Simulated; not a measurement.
# Ni3Se4: the cost of one run

Program: an electronic-structure code. Level of theory: DFT PBE, scalar-relativistic, plane waves, PAW. These are calculated values, not measurements.

### Step 1. Starting point

It takes space group C2/m (No. 12, monoclinic). Conventional cell: a = 12.142 Å, b = 3.633 Å, c = 6.190 Å, α = 90.00°, β = 120.61°, γ = 90.00°. Ni (site symmetry 2/m) is surrounded by 6 Se at 2.44 to 2.46 Å and 2 Ni at 2.61 Å. Around Ni (site symmetry m) lie 6 Se at 2.44 to 2.47 Å and 1 Ni at 2.61 Å. Around Se (site symmetry m) lie 4 Ni at 2.44 to 2.47 Å. Around Se (site symmetry m) lie 5 Ni at 2.44 to 2.47 Å.

As a file:

```cif
data_structure
_symmetry_space_group_name_H-M 'P 1'
_symmetry_Int_Tables_number 1
_cell_length_a 6.3368
_cell_length_b 6.3368
_cell_length_c 6.1903
_cell_angle_alpha 119.196
_cell_angle_beta 119.196
_cell_angle_gamma 33.316
_cell_volume 117.51
loop_
_atom_site_label
_atom_site_type_symbol
_atom_site_fract_x
_atom_site_fract_y
_atom_site_fract_z
_atom_site_occupancy
Ni1 Ni 0.00000 0.00000 0.00000 1
Ni2 Ni 0.75000 0.75000 0.75000 1
Ni3 Ni 0.25000 0.25000 0.25000 1
Se1 Se 0.87533 0.87533 0.20866 1
Se2 Se 0.12467 0.12467 0.79134 1
Se3 Se 0.37533 0.37533 0.70866 1
Se4 Se 0.62467 0.62467 0.29134 1
```

(A quick probe on a coarse mesh, which set the mesh and smearing, is not shown.)

### Step 3. Rough relaxation on the coarse mesh

input.yaml reads:

```yaml
crystal:
  lattice:
    - [6.0708906379, -1.8165, 0.0]
    - [6.0708906379, 1.8165, 0.0]
    - [-3.1519461523, 0.0, 5.3277939234]
  atoms:
    - { symbol: Ni, position: [0.0, 0.0, 0.0] }
    - { symbol: Ni, position: [0.75, 0.75, 0.75] }
    - { symbol: Ni, position: [0.25, 0.25, 0.25] }
    - { symbol: Se, position: [0.87533, 0.87533, 0.20866] }
    - { symbol: Se, position: [0.12467, 0.12467, 0.79134] }
    - { symbol: Se, position: [0.37533, 0.37533, 0.70866] }
    - { symbol: Se, position: [0.62467, 0.62467, 0.29134] }
basis:
  ecutwfc: 420
kpoints:
  mp_grid: { grid: [6, 6, 4] }
hamiltonian:
  xc: pbe
scf:
  occupations: { method: gaussian, width: 0.1 }
  lower_state_search: "off"
output:
  forces: true
  stress: true
  eigenvalues: true
relax:
  adjacent_minimum: "off"
  f_tol: 0.04
  max_steps: 70
  cell: { stress_tol: 0.4 }
```

The run is started by

```bash
$ dft run input.yaml --threads 4 --pin off --max-ram 10240MiB --backend cpu --events-out ev --progress --plain --runs-dir out
```

Q: Estimate wall time and peak memory on 4 threads of Intel Xeon 6975P-C (Granite Rapids), shared host.

About 27 s, with a peak of 0.79 GiB.
